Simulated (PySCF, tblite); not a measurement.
# C5H12SeSi: geometry, infrared bands and NMR shifts

Wanted: the infrared bands and NMR shifts of C5H12SeSi (`C=C(C)CC[Se][SiH3]`), by calculation.

The runs use tblite 0.8.0 and PySCF 2.14.0, with density-fitted response routines of our own; the level of theory stands in each step. All values are computed, except where a source is named. Atoms count from 0, in the outputs and in this text.

**1. The molecule as given**

19 atoms, charge 0, multiplicity 1; geometry from: force field or distance geometry start.

Bonds of the start (Å): C0–C1 1.32, C1–C2 1.49, C1–C3 1.48, C3–C4 1.51, C4–Se5 1.96, Se5–Si6 2.28, C0–H7 1.08, C0–H8 1.09, C2–H9 1.11, C2–H10 1.11, C2–H11 1.13, C3–H12 1.13, C3–H13 1.12, C4–H14 1.12, C4–H15 1.11, Si6–H16 1.49, Si6–H17 1.47, Si6–H18 1.46.

**2. Geometry optimisation with GFN2-xTB**

What the job is given:

```
{"job": {"kind": "relax", "xc": "GFN2-xTB", "basis": "xTB"}, "charge": 0, "multiplicity": 1}
C     -1.627100     1.708200    -0.238200
C     -1.540200     0.413300     0.018800
C     -2.416500    -0.577400    -0.660700
C     -0.563100    -0.129100     0.992200
C      0.418400    -1.119500     0.408100
Se     1.470300    -0.291700    -1.019700
Si     3.583200     0.211700    -0.323200
H     -1.016900     2.469300     0.233200
H     -2.366900     2.046200    -0.961900
H     -2.525000    -1.520300    -0.085900
H     -2.172400    -0.714300    -1.731500
H     -3.448700    -0.108400    -0.639400
H     -1.034100    -0.560200     1.922400
H      0.056200     0.743100     1.334900
H     -0.205000    -1.961000     0.009900
H      1.140400    -1.504800     1.165100
H      3.757800    -0.278400     1.076200
H      3.883000     1.648200    -0.384300
H      4.596600    -0.465600    -1.123600
```

Launch:

```console
OMP_NUM_THREADS=1 python probes_run.py task.json out
```

This one command runs all jobs of the session in turn.

Output:

```text
step      E/eV     max force
  0    -590.78489    2.295
  1    -590.95734    0.650
  2    -591.00536    0.534
  3    -591.03588    0.445
  4    -591.06076    0.499
  5    -591.07574    0.397
  6    -591.08852    0.233
  7    -591.09913    0.232
  8    -591.10744    0.231
  9    -591.11537    0.222
 10    -591.12170    0.205
 11    -591.12679    0.141
 12    -591.13098    0.170
 13    -591.13479    0.179
 14    -591.13860    0.127
 15    -591.14235    0.149
 16    -591.14588    0.139
 17    -591.14939    0.136
 18    -591.15287    0.133
 19    -591.15591    0.114
 20    -591.15828    0.114
 21    -591.16033    0.107
 22    -591.16268    0.168
 23    -591.16555    0.181
 24    -591.16831    0.119
 25    -591.17035    0.102
 26    -591.17190    0.086
 27    -591.17341    0.111
 28    -591.17512    0.103
 29    -591.17690    0.084
 30    -591.17852    0.095
 31    -591.17995    0.100
 32    -591.18121    0.102
 33    -591.18225    0.065
 34    -591.18310    0.066
 35    -591.18391    0.063
 36    -591.18479    0.081
 37    -591.18573    0.070
 38    -591.18666    0.082
 39    -591.18764    0.088
 40    -591.18886    0.104
 41    -591.19041    0.113
 42    -591.19203    0.116
 43    -591.19336    0.106
 44    -591.19444    0.096
 45    -591.19565    0.094
 46    -591.19718    0.095
 47    -591.19885    0.099
 48    -591.20030    0.080
 49    -591.20143    0.079
 50    -591.20230    0.098
 51    -591.20353    0.090
 52    -591.20530    0.089
 53    -591.20668    0.101
 54    -591.20800    0.090
 55    -591.20899    0.087
 56    -591.20977    0.072
 57    -591.21029    0.071
 58    -591.21084    0.086
 59    -591.21162    0.102
 60    -591.21276    0.128
 61    -591.21410    0.113
 62    -591.21513    0.078
 63    -591.21583    0.083
 64    -591.21650    0.082
 65    -591.21738    0.055
 66    -591.21812    0.056
 67    -591.21880    0.053
 68    -591.21924    0.070
 69    -591.21968    0.071
 70    -591.22026    0.056
 71    -591.22095    0.070
 72    -591.22157    0.062
 73    -591.22207    0.054
 74    -591.22261    0.059
 75    -591.22334    0.070
 76    -591.22415    0.058
 77    -591.22477    0.053
 78    -591.22517    0.048
 79    -591.22556    0.047
 80    -591.22611    0.060
 81    -591.22694    0.063
 82    -591.22779    0.067
 83    -591.22852    0.070
 84    -591.22938    0.076
 85    -591.23049    0.074
 86    -591.23204    0.102
 87    -591.23359    0.105
 88    -591.23555    0.133
 89    -591.23751    0.106
 90    -591.23996    0.109
 91    -591.24245    0.136
 92    -591.24600    0.189
 93    -591.24784    0.195
 94    -591.25331    0.138
 95    -591.25683    0.123
 96    -591.26086    0.102
 97    -591.26235    0.112
 98    -591.26440    0.116
 99    -591.26652    0.085
100    -591.26788    0.079
101    -591.26863    0.067
102    -591.26904    0.060
103    -591.26966    0.049
104    -591.27037    0.055
105    -591.27100    0.067
106    -591.27135    0.046
107    -591.27159    0.033
108    -591.27177    0.033
109    -591.27190    0.030
110    -591.27200    0.028
111    -591.27210    0.021
112    -591.27220    0.026
113    -591.27229    0.027
114    -591.27236    0.026
115    -591.27245    0.020
116    -591.27254    0.020
117    -591.27264    0.021
118    -591.27274    0.022
119    -591.27286    0.025
120    -591.27301    0.033
121    -591.27323    0.042
122    -591.27355    0.043
123    -591.27392    0.040
124    -591.27423    0.034
125    -591.27445    0.034
126    -591.27467    0.031
127    -591.27489    0.038
128    -591.27516    0.045
129    -591.27542    0.035
130    -591.27558    0.019
131    -591.27564    0.013
132    -591.27566    0.009
```

Step by step: (not every step is listed)

```tsv
step	energy from step 0 (eV)	largest force (eV/Å)
0	0.0000	2.2947
1	-0.1725	0.6500
2	-0.2205	0.5337
3	-0.2510	0.4449
4	-0.2759	0.4986
5	-0.2908	0.3974
6	-0.3036	0.2327
7	-0.3142	0.2322
8	-0.3225	0.2313
19	-0.3710	0.1135
30	-0.3936	0.0946
41	-0.4055	0.1126
52	-0.4204	0.0890
63	-0.4309	0.0831
74	-0.4377	0.0592
85	-0.4456	0.0737
96	-0.4760	0.1020
107	-0.4867	0.0327
118	-0.4878	0.0217
127	-0.4900	0.0383
128	-0.4903	0.0450
129	-0.4905	0.0350
130	-0.4907	0.0189
131	-0.4907	0.0132
132	-0.4908	0.0092
```

Close pairs (by a distance rule), those that changed most:

```tsv
bond	before (Å)	after (Å)	change (Å)
C2–H11	1.134	1.086	-0.048
C3–H12	1.128	1.096	-0.032
Si6–H16	1.493	1.462	-0.031
C3–H13	1.123	1.093	-0.030
C4–H14	1.120	1.090	-0.030
C4–H15	1.115	1.092	-0.023
C1–C3	1.482	1.504	+0.022
C4–Se5	1.957	1.979	+0.022
```

The end geometry stands in the next job.

**3. Infrared spectrum with GFN2-xTB**

What the job is given:

```
{"job": {"kind": "ir", "xc": "GFN2-xTB", "basis": "xTB"}, "charge": 0, "multiplicity": 1}
C     -1.083606     1.707665    -0.269499
C     -1.240057     0.428011     0.028381
C     -2.306615    -0.416014    -0.597968
C     -0.337242    -0.267442     1.010605
C      0.408690    -1.447095     0.400742
Se     1.426755    -0.980469    -1.230758
Si     2.919483     0.464641    -0.316242
H     -0.309390     2.307976     0.178260
H     -1.726830     2.209371    -0.972231
H     -2.825527    -1.005768     0.156491
H     -1.861460    -1.103806    -1.317677
H     -3.027947     0.202562    -1.124473
H     -0.936592    -0.649798     1.844432
H      0.381884     0.450091     1.413459
H     -0.277337    -2.234843     0.088305
H      1.124676    -1.865910     1.110691
H      3.224588    -0.022920     1.028018
H      2.354063     1.809765    -0.249022
H      4.082660     0.423236    -1.188977
```

Output:

```text
mode    cm-1     km/mol
  1      30.3      0.55
  2      59.1      1.86
  3      77.5      0.28
  4      98.3      0.31
  5     115.5      0.29
  6     154.5      0.36
  7     242.7      0.81
  8     299.4      0.51
  9     379.5     26.22
 10     394.4      0.51
 11     423.3      0.68
 12     505.6      4.18
 13     513.6     34.06
 14     525.0     25.14
 15     546.7      6.32
 16     701.6      7.43
 17     745.7    404.74
 18     760.5    427.38
 19     775.5     26.65
 20     785.5    122.16
 21     879.4      4.80
 22     897.8     28.05
 23     938.4      2.20
 24     963.7      0.79
 25    1026.6      4.99
 26    1037.5      3.98
 27    1053.3      0.37
 28    1117.5      3.57
 29    1161.8      8.92
 30    1233.7     35.17
 31    1285.7     13.17
 32    1318.7      0.41
 33    1398.1     11.69
 34    1422.7      3.61
 35    1431.3      1.95
 36    1466.5      1.12
 37    1482.4      6.06
 38    1486.5      3.09
 39    1729.3     17.66
 40    2264.9    246.44
 41    2280.2    203.49
 42    2334.4    227.92
 43    2926.4     41.94
 44    2950.0     22.16
 45    2969.1     27.61
 46    2982.0     21.05
 47    2994.5     26.90
 48    3015.0     28.67
 49    3052.2     23.91
 50    3101.6     19.34
 51    3126.0     48.94
```

Which atoms move in the most intense modes:

```tsv
cm⁻¹	km/mol	atoms
746	404.7	H16 45 %, H18 43 %
760	427.4	H18 34 %, H17 30 %, H16 29 %
786	122.2	H17 47 %, H16 22 %, H18 15 %
2265	246.4	H16 94 %
2280	203.5	H17 95 %
2334	227.9	H18 96 %
2926	41.9	H12 91 %
3126	48.9	H8 61 %, H7 29 %
```

**4. NMR shieldings: PBE0/pcSseg-1**

The job, as its differences from that of step 3:

```diff
@@ -1,2 +1,2 @@
-{"job": {"kind": "ir", "xc": "GFN2-xTB", "basis": "xTB"}, "charge": 0, "multiplicity": 1}
+{"job": {"kind": "nmr", "xc": "PBE0", "basis": "pcSseg-1"}, "charge": 0, "multiplicity": 1}
 C     -1.083606     1.707665    -0.269499
```

With the program's defaults for keys left out, this is: GIAO PBE0/pcSseg-1 NMR shielding, non-relativistic, gas phase.

Output:

```text
coarse grid: 69312 points
cycle   1  E = -2887.8010275784  dE = -4.870e-01  |g| = 7.385e-01  |ddm| = 3.968e+00
cycle   2  E = -2887.8082255357  dE = -7.198e-03  |g| = 4.894e-01  |ddm| = 8.159e-01
cycle   3  E = -2887.8469527240  dE = -3.873e-02  |g| = 1.101e-01  |ddm| = 5.072e-01
cycle   4  E = -2887.8500184658  dE = -3.066e-03  |g| = 2.555e-02  |ddm| = 1.336e-01
cycle   5  E = -2887.8501622020  dE = -1.437e-04  |g| = 8.358e-03  |ddm| = 3.062e-02
cycle   6  E = -2887.8501801673  dE = -1.797e-05  |g| = 1.492e-03  |ddm| = 8.706e-03
cycle   7  E = -2887.8501804993  dE = -3.320e-07  |g| = 8.327e-04  |ddm| = 2.001e-03
final grid: 145504 points
cycle   8  E = -2887.8502454480  dE =  2.682e-07  |g| = 1.448e-03  |ddm| = 2.996e-03
cycle   9  E = -2887.8502442164  dE =  1.232e-06  |g| = 2.618e-03  |ddm| = 3.543e-03
cycle  10  E = -2887.8502459868  dE = -1.770e-06  |g| = 1.028e-04  |ddm| = 2.285e-03
cycle  11  E = -2887.8502459893  dE = -2.457e-09  |g| = 9.068e-06  |ddm| = 9.800e-05
cycle  12  E = -2887.8502459893  dE = -5.002e-12  |g| = 5.595e-06  |ddm| = 1.493e-05
converged SCF energy = -2887.8502459893

GIAO shielding tensors (ppm)
atom      isotropic    diamagn.    paramagn.     s11        s22        s33       span
  0 C       65.695     253.520    -187.825    -40.086     94.946    142.226    182.313
  1 C       36.352     262.524    -226.173    -86.861     34.055    161.862    248.723
  2 C      164.184     246.632     -82.448    147.710    157.466    187.376     39.666
  3 C      143.167     248.926    -105.759    129.023    142.797    157.680     28.657
  4 C      153.253     249.956     -96.703    133.153    152.676    173.930     40.777
  5 Se    2066.293    3002.371    -936.078   1729.341   1861.324   2608.214    878.874
  6 Si     407.500     880.149    -472.649    361.719    398.121    462.658    100.939
  7 H       26.426      33.057      -6.631     22.253     25.890     31.135      8.882
  8 H       26.447      31.307      -4.860     23.120     25.274     30.949      7.829
  9 H       30.349      29.150       1.200     26.019     28.533     36.497     10.478
 10 H       29.715      30.483      -0.768     24.592     31.278     33.276      8.684
 11 H       29.788      29.278       0.510     25.614     27.978     35.773     10.159
 12 H       29.196      31.457      -2.261     24.914     26.838     35.837     10.923
 13 H       29.624      34.310      -4.686     26.005     29.346     33.523      7.518
 14 H       29.152      31.933      -2.782     23.824     27.115     36.516     12.692
 15 H       28.894      31.441      -2.546     22.061     27.869     36.754     14.694
 16 H       27.215      29.646      -2.432     23.535     24.791     33.317      9.782
 17 H       27.024      30.199      -3.175     21.924     26.090     33.057     11.133
 18 H       27.140      28.692      -1.552     22.785     24.514     34.120     11.336
```

It took 77 s on 1 thread of Arm Neoverse N1, shared host; peak memory 1 GiB.

The references, computed at this level on geometries of the same kind, shield at (ppm): ¹H TMS 31.72, ¹³C TMS 186.9, ²⁹Si TMS 349.2, ⁷⁷Se Me2Se 1758. Their shielding less the atom's gives the shift. The references are single molecules in the gas phase. Atoms listed in one row are averaged.

```tsv
atoms	environment	σ (ppm)	δ (ppm)
C1	fully substituted alkene carbon	36.4	150.6
C0	terminal =CH2 carbon	65.7	121.2
C3	allylic sp3 CH2	143.2	43.8
C4	sp3 CH2 bonded to Se	153.3	33.7
C2	allylic methyl carbon	164.2	22.7
H7	hydrogen on a terminal =CH2 carbon	26.43	5.29
H8	hydrogen on a terminal =CH2 carbon	26.45	5.27
H16, H17, H18	hydrogen on a silicon bonded to Se	27.13	4.59
H14, H15	hydrogen on an sp3 CH2 bonded to Se	29.02	2.69
H12, H13	hydrogen on an allylic sp3 CH2	29.41	2.31
H9, H10, H11	hydrogen on an allylic methyl carbon	29.95	1.77
Se5	selenium bonded to C, Si	2066	-308
Si6	silicon bonded to Se, 3 H	407.5	-58.3
```

Charges from the same density, by scheme (e):

```tsv
atoms	Mulliken	IAO	Hirshfeld	ESP fit
C0	-0.05	-0.33	-0.12	-0.63
C1	-0.45	0.03	0.01	0.28
C2	-0.15	-0.43	-0.12	-0.66
C3	-0.12	-0.26	-0.07	-0.03
C4	-0.30	-0.35	-0.07	-0.49
Se5	-0.35	-0.12	-0.05	-0.19
Si6	0.48	0.47	0.27	0.24
```

Mayer bond orders: C0–C1 1.99, C1–C2 1.04, C1–C3 1.02, C3–C4 1.01, C4–Se5 1.02, Se5–Si6 0.96.

**5. Outcome**

| quantity | value |
| --- | --- |
| strongest single infrared mode (GFN2-xTB) | 760 cm⁻¹, 427 km/mol |
| zero-point energy (GFN2-xTB) | 93.6 kcal/mol |
| ¹³C shifts against TMS (PBE0/pcSseg-1) | 150.6, 121.2, 43.8, 33.7, 22.7 ppm |
| ¹H shifts against TMS (PBE0/pcSseg-1, means over atoms taken as alike) | 5.29, 5.27, 4.59, 2.69, 2.31, 1.77 ppm |
| ⁷⁷Se shifts against Me2Se (PBE0/pcSseg-1) | -308 ppm |
| ²⁹Si shifts against TMS (PBE0/pcSseg-1) | -58.3 ppm |

What this shows: Over 132 steps the energy fell by 0.491 eV; of the close pairs, C2–H11 changed most, 1.134 to 1.086 Å. No mode is imaginary among the 51: a minimum at this level. The strongest single mode, at 760 cm⁻¹, has its largest shares on H18, H17 and H16 (the list is cut at 3 atoms). Unscaled tight-binding wavenumbers are off by several per cent, some by more. Its intensities can rank the bands wrongly. The most deshielded carbon is C1 (fully substituted alkene carbon), at 150.6 ppm: as expected for a trigonal carbon in a double bond. At PBE0/pcSseg-1: The widest tensor belongs to Se5: span 879 ppm, with a paramagnetic part of -936 ppm. Spin-orbit coupling is left out, which matters for shieldings and couplings at and beside the heavy atoms.
